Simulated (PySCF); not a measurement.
# One shape, several levels: GeH2S (SMILES [SH][GeH])

We compute a comparison of 6 runs (B2PLYP/STO-3G, B3LYP/STO-3G, r2SCAN/STO-3G, wB97X-V/STO-3G, MP2/STO-3G, CCSD(T)/STO-3G) of GeH2S. 

The results are computed with PySCF 2.14.0.

2 further runs of the same task are left out: 2 set aside as unsound or not needed.

### Step 1. The system as given

GeH2S: 4 atoms, total charge 0, spin state singlet. As SMILES, `[SH][GeH]`. Geometry: relaxed at PBE0-D4/def2-TZVP.

Bond lengths: S1–Ge2 2.225 Å, S1–H3 1.342 Å, Ge2–H4 1.595 Å. Angles: S1–Ge2–H4 93.7°, Ge2–S1–H3 100.2°.

### Step 2. A single-point energy at B2PLYP/STO-3G (run 1)

Input file input.py:

```python
from pyscf import gto, dft, mp

mol = gto.M(
    atom='''
S     -0.837716    -2.271073     0.513439
Ge    -1.590582     1.394429    -1.405200
H      1.472475    -1.818106     1.457357
H      1.060514     2.581177    -0.603579
''',
    basis='sto-3g',
    unit='bohr',
    verbose=4,
    spin=0,
    max_memory=1860,
)

ks = dft.RKS(mol)
ks.xc = '0.53*HF + 0.47*B88, 0.73*LYP'
ks.grids.level = 5
ks.conv_tol = 1e-10
ks.kernel()
if not ks.converged:
    ks = ks.newton().run(ks.mo_coeff, ks.mo_occ)

pt = mp.MP2(ks, frozen=14).run()
e_tot = ks.e_tot + 0.27 * pt.e_corr
print('PT2 part  %.8f' % (0.27 * pt.e_corr))
print('E = %.10f Eh' % e_tot)
```

On the command line:

```console
$ OMP_NUM_THREADS=1 python input.py
```

Standard output:

```text
PySCF version 2.14.0

[... 74 lines left out ...]
converged SCF energy = -2447.46133872183
[... 1 line left out ...]
******** <class 'pyscf.mp.mp2.RMP2'> ********
nocc = 11, nmo = 15
frozen orbitals 14
E(RMP2) = -2447.54766441044  E_corr = -0.0863256886089922
E(SCS-RMP2) = -2447.55642614889  E_corr = -0.0950874270615251
E_corr(same-spin) = -0.00981161454146023
E_corr(oppo-spin) = -0.076514074067532
PT2 part  -0.02330794
E = -2447.4846466578 Eh
```

Wall time 3.6 s (1 thread of Arm Neoverse V1, shared host); peak memory 0.24 GiB.

### Step 3. A single-point energy at B3LYP/STO-3G (run 2)

Input file start.xyz:

```xyz
4
GeH2S
S     -0.443300    -1.201800     0.271700
Ge    -0.841700     0.737900    -0.743600
H      0.779200    -0.962100     0.771200
H      0.561200     1.365900    -0.319400
```

Input file calc.py:

```python
# [SH][GeH]
from pyscf import gto, dft

system = gto.M(
    atom='start.xyz',
    basis='sto-3g',
    max_memory=1860,
    verbose=3,
    spin=0,
)

mf = dft.RKS(system, xc='b3lyp')
mf.conv_tol = 1e-10
mf.grids.level = 5
mf.kernel()
if not mf.converged:
    mf = mf.newton().run(mf.mo_coeff, mf.mo_occ)

etot = mf.e_tot
print('E = %.10f Eh' % etot)
```

On the command line:

```console
$ OMP_NUM_THREADS=1 python calc.py
```

Standard output:

```text
converged SCF energy = -2447.96428859988
E = -2447.9642885999 Eh
```

It took 4.5 s on 1 thread of Arm Neoverse V1, shared host; peak memory 0.24 GiB.

Runs 3 to 5 aren't shown in full; the table further down has their settings and results.

### Step 4. The energy at CCSD(T)/STO-3G (run 6)

Input file job.py:

```python
from pyscf import gto, scf, cc

mol = gto.M(
    atom='''
S     -0.443300    -1.201800     0.271700
Ge    -0.841700     0.737900    -0.743600
H      0.779200    -0.962100     0.771200
H      0.561200     1.365900    -0.319400
''',
    spin=0,
    charge=0,
    max_memory=1860,
    basis='sto-3g',
    verbose=4,
)

mf = scf.RHF(mol)
mf.conv_tol = 1e-10
mf.kernel()
if not mf.converged:
    mf = mf.newton().run(mf.mo_coeff, mf.mo_occ)

mycc = cc.CCSD(mf, frozen=14)
mycc.kernel()
e_t = mycc.ccsd_t()
e_final = mycc.e_tot + e_t
print('E(%s) = %.9f' % ('CCSD(T)', e_final))
```

On the command line:

```console
$ OMP_NUM_THREADS=1 python job.py
```

Standard output:

```text
PySCF version 2.14.0

[... 58 lines left out ...]
converged SCF energy = -2446.05098150876
[... 12 lines left out ...]
Init t2, MP2 energy = -2446.10877966223  E_corr(MP2) -0.0577981534721244
[... 13 lines left out ...]
CCSD converged
[... 2 lines left out ...]
E(CCSD(T)) = -2446.135102796
```

It took 0.84 s on 1 thread of Arm Neoverse V1, shared host; peak memory 0.1 GiB.

### Step 5. The series

| run | level | frozen core orbitals | nlc grid | energy (Eh) | dipole moment (D) of the reference | HOMO energy (eV) | LUMO energy (eV) | wall time |
| --- | --- | --- | --- | --- | --- | --- | --- | --- |
| 1 | B2PLYP/STO-3G | 14 | – | -2447.484647 | 1.09 | -4.78 | 2.35 | 3.6 s |
| 2 | B3LYP/STO-3G | – | – | -2447.964289 | 1.22 | -2.79 | 0.74 | 4.5 s |
| 3 | r2SCAN/STO-3G | – | – | -2448.029383 | 1.47 | -0.73 | 0.07 | 6 s |
| 4 | wB97X-V/STO-3G | – | 1 | -2447.767521 | 1.23 | -5.92 | 3.13 | 24 s |
| 5 | MP2/STO-3G | 14 | – | -2446.108780 | 1.16 | -6.33 | 4.75 | 0.82 s |
| 6 | CCSD(T)/STO-3G | 14 | – | -2446.135103 | 1.16 | -6.33 | 4.75 | 0.84 s |

### Step 6. Summary of results

| quantity | value |
| --- | --- |
| run 6: total energy | -2446.13510 Eh |
| run 6: dipole moment (Hartree–Fock density) | 1.16 D |
| run 6: HOMO energy (Hartree–Fock orbitals) | -6.33 eV |
| run 6: LUMO energy (Hartree–Fock orbitals) | 4.75 eV |
| run 6: HOMO–LUMO gap (Hartree–Fock orbitals) | 11.08 eV |
| run 6: correlation energy (14 core orbitals frozen) | -84.1 mEh |
| run 6: (T) correction | -2.35 mEh |
| run 6: T1 diagnostic | 0.019 |

Over runs 1, 2, 3, 4 the dipole moment (its size) runs from 1.09 D (B2PLYP/STO-3G) to 1.47 D (r2SCAN/STO-3G). A double hybrid's value is that of its SCF part. Over runs 1, 2, 3, 4 the HOMO–LUMO gap runs from 0.81 eV (r2SCAN/STO-3G) to 9.05 eV (wB97X-V/STO-3G). Totals of different functionals can't be ranked against each other. In runs 1, 2, 3, 4, 5, 6 the basis is minimal, so the values are rough. All runs together took 40 s, the longest 24 s.
